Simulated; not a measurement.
# CeSiO4 (I4_1/a): equation of state

One table from this session's results is given with a row withheld; the runs are named, their logs left out.

Method: DFT PBE+U (U_eff = 5 eV on Ce 4f), scalar-relativistic, plane waves, PAW.

These runs use a low cutoff (300 eV) and a coarse mesh on purpose, to show what cheap settings give: their numbers aren't properties of the material.

## The structure to begin with

The structure is tetragonal, space group I4_1/a (No. 88). The conventional cell has a = 4.959 Å, b = 4.959 Å, c = 11.382 Å, α = 90.00°, β = 90.00°, γ = 90.00°. Ce (site symmetry -4) is surrounded by 8 O at 2.32 to 2.46 Å. Around Si (site symmetry -4) lie 4 O at 1.66 Å. O (site symmetry 1) has 1 Si at 1.66 Å and 1 Ce at 2.32 Å as nearest neighbours.

Structure file:

```cif
data_structure
_symmetry_space_group_name_H-M 'P 1'
_symmetry_Int_Tables_number 1
_cell_length_a 6.6846
_cell_length_b 6.6846
_cell_length_c 6.6846
_cell_angle_alpha 136.455
_cell_angle_beta 136.455
_cell_angle_gamma 63.278
_cell_volume 139.95
loop_
_atom_site_label
_atom_site_type_symbol
_atom_site_fract_x
_atom_site_fract_y
_atom_site_fract_z
_atom_site_occupancy
Ce1 Ce 0.75000 0.25000 0.50000 1
Ce2 Ce 0.00000 0.00000 0.00000 1
Si1 Si 0.25000 0.75000 0.50000 1
Si2 Si 0.50000 0.50000 0.00000 1
O1 O 0.03175 0.42561 0.10672 1
O2 O 0.17561 0.56888 0.89385 1
O3 O 0.31888 0.92503 0.89328 1
O4 O 0.67503 0.28175 0.10615 1
O5 O 0.71825 0.82439 0.39328 1
O6 O 0.57439 0.68112 0.60615 1
O7 O 0.43112 0.32497 0.60672 1
O8 O 0.07497 0.96825 0.39385 1
```

An earlier run at PBE+U (U_eff = 5 eV on Ce 4f) left this cell at 11.662 Å³/atom and 0.00 GPa (6×6×6 mesh).

Volume factors to run: 0.980, 1.020, 0.960, 1.040.

Set-up of the first run:

File input.yaml:

```yaml
crystal:
  lattice:
    - [-2.4628214117, 2.4628214117, 5.6528416352]
    - [2.4628214117, -2.4628214117, 5.6528416352]
    - [2.4628214117, 2.4628214117, -5.6528416352]
  atoms:
    - { symbol: Ce, position: [0.75, 0.25, 0.5] }
    - { symbol: Ce, position: [0.0, 0.0, 0.0] }
    - { symbol: Si, position: [0.25, 0.75, 0.5] }
    - { symbol: Si, position: [0.5, 0.5, 0.0] }
    - { symbol: O, position: [0.0317545593, 0.425608788, 0.106724879] }
    - { symbol: O, position: [0.175608788, 0.568883909, 0.8938542287] }
    - { symbol: O, position: [0.318883909, 0.9250296803, 0.893275121] }
    - { symbol: O, position: [0.6750296803, 0.2817545594, 0.1061457713] }
    - { symbol: O, position: [0.7182454406, 0.824391212, 0.393275121] }
    - { symbol: O, position: [0.574391212, 0.681116091, 0.6061457713] }
    - { symbol: O, position: [0.431116091, 0.3249703197, 0.606724879] }
    - { symbol: O, position: [0.0749703197, 0.9682454406, 0.3938542287] }
basis:
  ecutwfc: 300
  ecutrho_ratio: 4
kpoints:
  mp_grid: { grid: [6, 6, 6] }
hamiltonian:
  xc: pbe
  hubbard: { sites: [{ species: Ce, l: f, u_eff: 5.0 }] }
scf:
  occupations: { method: gaussian, width: 0.05 }
output:
  forces: true
  stress: true
  eigenvalues: true
  populations: true
relax:
  f_tol: 0.01
  max_steps: 40
  cell: { stress_tol: 0.1, fix: [volume] }
```

Started as:

```sh
> dft run input.yaml --threads 2 --pin off --max-ram 5120MiB --backend cpu --events-out ev --progress --plain --runs-dir out
```

Among the steps run: At 0.980 of the relaxed volume; Volume × 1.020; Scaling the volume by 0.960; Volume × 1.040.

One of the session's tables, all rows but one given; the rest of the session is left out.

```
volume (Å³/atom)  energy (meV/atom)  pressure (GPa)  gap (eV)
          11.196               9.63            7.27      1.84
          11.429                  ?               ?         ?
          11.662               0.00            0.00      1.65
          11.896               0.88           -3.01      1.57
          12.129               7.72           -5.57      1.50
```

**Question.** Estimate the row for volume (Å³/atom) = 11.429.

Worked estimate for «energy (meV/atom)». A straight line through the neighbours (11.196, 9.63) and (11.662, 0.00) gives 9.63 + (0.00 − 9.63) × (11.429 − 11.196) / (11.662 − 11.196) = 4.82; a parabola fitted to 3 rows on both sides gives 2.92.

**Answer.** energy (meV/atom): 2.20; pressure (GPa): 3.41; gap (eV): 1.74. In «energy (meV/atom)» the line misses by +2.62 and the parabola by +0.72.

volume (Å³/atom), energy (meV/atom) and a bar:
```
    11.20        9.6 ##############################
    11.43        2.2 #######
    11.66        0.0 
    11.90        0.9 ###
    12.13        7.7 ########################
```

Limits of these values: Warnings in the runs' records: cutoff below recommended.

Time and hardware: 5 of the runs behind this (inputs of 12 atoms) took 45 s to 1.8 min of wall time each (median 90 s), on 2 threads of Intel Xeon Platinum 8259CL (Skylake/Cascade Lake). The hosts were shared with other jobs. The program was a development build.
